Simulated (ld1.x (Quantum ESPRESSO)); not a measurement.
# Pseudopotential generation for P: PAW, PBE

Aim: build the potential from the settings below, then test how well it stands in for the atom: other configurations, scattering, ghost states and the plane-wave cutoff that it needs.

Program: ld1.x (Quantum ESPRESSO) 7.5. Reference atom: PBE, scalar-relativistic, spherical and spin-unpolarised. All values are calculated.

### 1 Starting point

Typed settings, in words:

```json
{
 "element": "phosphorus (P, Z = 15)",
 "type": "PAW",
 "frozen core": "[Ne]",
 "valence charge": "5",
 "reference configuration": "3s2 3p3",
 "partial waves": "3s (bound): rcut 1.10, rcutus 1.30 bohr; 3s channel at 1.8 Ry: rcut 1.10, rcutus 1.30 bohr; 3p (bound): rcut 1.05, rcutus 1.35 bohr; 3p channel at 0.95 Ry: rcut 1.05, rcutus 1.35 bohr; 3d channel at 0.05 Ry: rcut 1.20, rcutus 1.30 bohr; 3d channel at 0.55 Ry: rcut 1.20, rcutus 1.30 bohr",
 "local potential": "all-electron potential smoothed inside 1.15 bohr (lloc = -1)",
 "core correction": "Bessel-smoothed model core, default radius (core density twice the valence density)",
 "augmentation charge": "BESSEL, radius 0.75 bohr"
}
```

The nodes and maxima of the atom's own shells, from an earlier all-electron run, set the scale for the radii.

All-electron outer shells of the reference configuration (PBE, scalar-relativistic, ld1.x):

| shell | level (eV) | outermost node (bohr) | outermost maximum (bohr) |
| --- | --- | --- | --- |
| 2s | -173.99 | 0.14 | 0.42 |
| 2p | -124.49 | – | 0.36 |
| 3s | -13.97 | 0.65 | 1.58 |
| 3p | -5.51 | 0.64 | 1.83 |

### 2 Generation

P.in reads:

```
 &input
   title='P', zed=15., rel=1, dft='PBE', iswitch=3,
   config='[Ne] 3s2 3p3 3d-2',
   nld=3, rlderiv=1.50, eminld=-3.0, emaxld=5.0, deld=0.02
 /
 &inputp
   pseudotype=3, lpaw=.true., tm=.true., lloc=-1, rcloc=1.15,
   nlcc=.true., new_core_ps=.true.,
   which_augfun='BESSEL', rmatch_augfun=0.75,
   file_pseudopw='P.UPF', file_wfcaegen='ae.wfc', file_wfcncgen='nc.wfc', file_beta='beta', file_chi='chi', file_wfcusgen='us.wfc'
 /
6
3S  1  0   2.00   0.00  1.10  1.30  0.0
3S  1  0   0.00   1.80  1.10  1.30  0.0
3P  2  1   3.00   0.00  1.05  1.35  0.0
3P  2  1   0.00   0.95  1.05  1.35  0.0
3D  3  2  -2.00   0.05  1.20  1.30  0.0
3D  3  2  -2.00   0.55  1.20  1.30  0.0
 &test
   configts(1)='3s2 3p3'
 /
```

On the command line:

```console
$ ld1.x < P.in > P.out
```

Output in P.out (without the banner and most projector matrices):

```text
     Program LD1 v.7.5
     --------------------------- All-electron run ----------------------------

     P
     scalar relativistic calculation

     atomic number is 15.00
     dft =PBE   lsd =0 sic =0 latt =0  beta=0.20 tr2=1.0E-14
     Exchange-correlation= PBE
                           (   1   4   3   4   0   0   0)
     mesh =1147 r(mesh) = 101.18493 a.u. xmin = -7.00 dx = 0.01250
     1 Ry =  13.60569312 eV, c = 137.03599908

     n l     nl                  e(Ry)          e(Ha)          e(eV)
     1 0     1S 1( 2.00)      -153.1838       -76.5919     -2084.1715
     2 0     2S 1( 2.00)       -12.7881        -6.3941      -173.9915
     2 1     2P 1( 6.00)        -9.1501        -4.5751      -124.4937
     3 0     3S 1( 2.00)        -1.0267        -0.5134       -13.9693
     3 1     3P 1( 3.00)        -0.4047        -0.2024        -5.5068

     final scf error:  4.6E-15 reached in  24 iterations

     Etot =    -683.805637 Ry,    -341.902819 Ha,   -9303.649657 eV

     Ekin =     685.944791 Ry,     342.972395 Ha,    9332.754319 eV
     Encl =   -1630.856241 Ry,    -815.428120 Ha,  -22188.929540 eV
     Eh   =     307.091979 Ry,     153.545990 Ha,    4178.199232 eV
     Exc  =     -45.986166 Ry,     -22.993083 Ha,    -625.673668 eV

     normalization and overlap integrals

     s(1S/1S) =  1.000000  <r> =   0.1036  <r2> =    0.0144  r(max) =   0.0675
     s(2S/2S) =  1.000000  <r> =   0.5197  <r2> =    0.3221  r(max) =   0.4187
     s(2P/2P) =  1.000000  <r> =   0.4853  <r2> =    0.2957  r(max) =   0.3559
     s(3S/3S) =  1.000000  <r> =   1.8959  <r2> =    4.1855  r(max) =   1.5753
     s(3P/3P) =  1.000000  <r> =   2.3728  <r2> =    6.7870  r(max) =   1.8302

     ------------------------ End of All-electron run ------------------------

     --------------------- Generating PAW atomic setup --------------------

      Generating local potential from pseudized AE potential:
      Matching radius rcloc =   1.1500

      Local pseudo, rcloc= 1.153 Estimated cut-off energy=    17.71 Ry

      Computing core charge for nlcc:

       r > 0.99 : true rho core
      Core charge pseudized with two Bessel functions
      Integrated core pseudo-charge :   4.50
      Wfc-us  3S rcutus= 1.306  Estimated cut-off energy=    24.31 Ry
      Wfc-us  3S rcutus= 1.306  Estimated cut-off energy=    28.14 Ry
      Wfc-us  3P rcutus= 1.339  Estimated cut-off energy=    39.46 Ry
      Wfc-us  3P rcutus= 1.339  Estimated cut-off energy=    41.22 Ry
      Wfc-us  3D rcutus= 1.306  Estimated cut-off energy=    61.68 Ry
      Wfc-us  3D rcutus= 1.306  Estimated cut-off energy=    62.31 Ry

     Required augmentation: BESSEL   radius:    0.750000
     Suggested rho cutoff for augmentation: 174.88 Ry

     Estimated PAW energy =  -55.142188 Ryd

     The PAW screened D coefficients
     0.63032     0.86494     0.00000     0.00000     0.00000     0.00000
     0.86494     1.17071     0.00000     0.00000     0.00000     0.00000
     0.00000     0.00000     0.28832     0.44084     0.00000     0.00000
     0.00000     0.00000     0.44084     0.66760     0.00000     0.00000
     0.00000     0.00000     0.00000     0.00000    -0.11319    -0.11632
     0.00000     0.00000     0.00000     0.00000    -0.11632    -0.11912

     The PAW descreened D coefficients (US)
     0.92163     1.07810     0.00000     0.00000     0.00000     0.00000
     1.07810     1.26045     0.00000     0.00000     0.00000     0.00000
     0.00000     0.00000     0.51151     0.69571     0.00000     0.00000
     0.00000     0.00000     0.69571     0.94441     0.00000     0.00000
     0.00000     0.00000     0.00000     0.00000    -0.01689    -0.00899
     0.00000     0.00000     0.00000     0.00000    -0.00899    -0.00013

     ------------------- End of pseudopotential generation -------------------

     [... the all-electron block is printed once more ...]


     Computing logarithmic derivative in   1.50790
     Computing logarithmic derivative in   1.50790
     Computing the partial wave expansion
     R is outside the sphere for l=    0 j= 0.00
     R is outside the sphere for l=    0 j= 0.00
     R is outside the sphere for l=    1 j= 0.00
     R is outside the sphere for l=    1 j= 0.00
     R is outside the sphere for l=    2 j= 0.00
     R is outside the sphere for l=    2 j= 0.00

     ---------------------- Testing the pseudopotential ----------------------

     P
     scalar relativistic calculation

     atomic number is 15.00   valence charge is  5.00
     dft = SLA  PW   PBX  PBC   lsd =0 sic =0 latt =0  beta=0.20 tr2=1.0E-14
     mesh =1147 r(mesh) = 101.18493 xmin = -7.00 dx = 0.01250

     n l     nl             e AE (Ry)        e PS (Ry)    De AE-PS (Ry)
     1 0     3S   1( 2.00)       -1.02672       -1.02673        0.00001
     2 1     3P   1( 3.00)       -0.40475       -0.40475       -0.00000

     eps = 1.5E-16  iter =  4

     Etot =    -683.805637 Ry,    -341.902819 Ha,   -9303.649657 eV
     Etotps =   -55.142189 Ry,     -27.571095 Ha,    -750.247708 eV

     Ekin =      17.106670 Ry,       8.553335 Ha,     232.748104 eV
     Encl =     -36.702554 Ry,     -18.351277 Ha,    -499.363691 eV
     Ehrt =      10.439841 Ry,       5.219920 Ha,     142.041272 eV
     Ecxc =     -45.986146 Ry,     -22.993073 Ha,    -625.673393 eV
     (Ecc =      -8.730571 Ry,      -4.365286 Ha,    -118.785475 eV)

     ---------------------- End of pseudopotential test ----------------------
```

Wall time 5.7 s (1 thread of Intel Xeon Platinum 8488C, shared host). (Generation and the later configuration tests together.)

Partial waves on a coarse radial grid (AE all-electron, PS pseudo):

```
r (bohr)    3s AE   3s PS    3p AE   3p PS
   0.068   0.1877  0.0039  -0.0759  0.0018
   0.135   0.0102  0.0094  -0.1865  0.0072
   0.202  -0.1912  0.0181  -0.2637  0.0163
   0.270  -0.3245  0.0316  -0.2956  0.0293
   0.338  -0.3740  0.0511  -0.2865  0.0463
   0.405  -0.3555  0.0768  -0.2476  0.0670
   0.473  -0.2886  0.1099  -0.1877  0.0921
   0.540  -0.1931  0.1495  -0.1166  0.1209
   0.608  -0.0804  0.1964  -0.0382  0.1539
   0.675   0.0361  0.2483   0.0407  0.1899
   0.742   0.1509  0.3048   0.1183  0.2291
   0.810   0.2610  0.3654   0.1936  0.2713
   0.878   0.3617  0.4274   0.2640  0.3153
   0.945   0.4502  0.4884   0.3280  0.3596
   1.013   0.5285  0.5480   0.3869  0.4045
   1.080   0.5944  0.6030   0.4390  0.4477
   1.148   0.6505  0.6533   0.4861  0.4896
   1.215   0.6955  0.6960   0.5269  0.5278
   1.283   0.7315  0.7315   0.5626  0.5627
   1.350   0.7580  0.7580   0.5925  0.5925
   1.418   0.7768  0.7768   0.6177  0.6177
   1.485   0.7879  0.7879   0.6378  0.6378
   1.553   0.7928  0.7928   0.6538  0.6538
   1.620   0.7919  0.7919   0.6655  0.6655
   1.688   0.7861  0.7861   0.6737  0.6737
   1.755   0.7763  0.7763   0.6785  0.6785
```

(Part 1 of 2 ends here.)
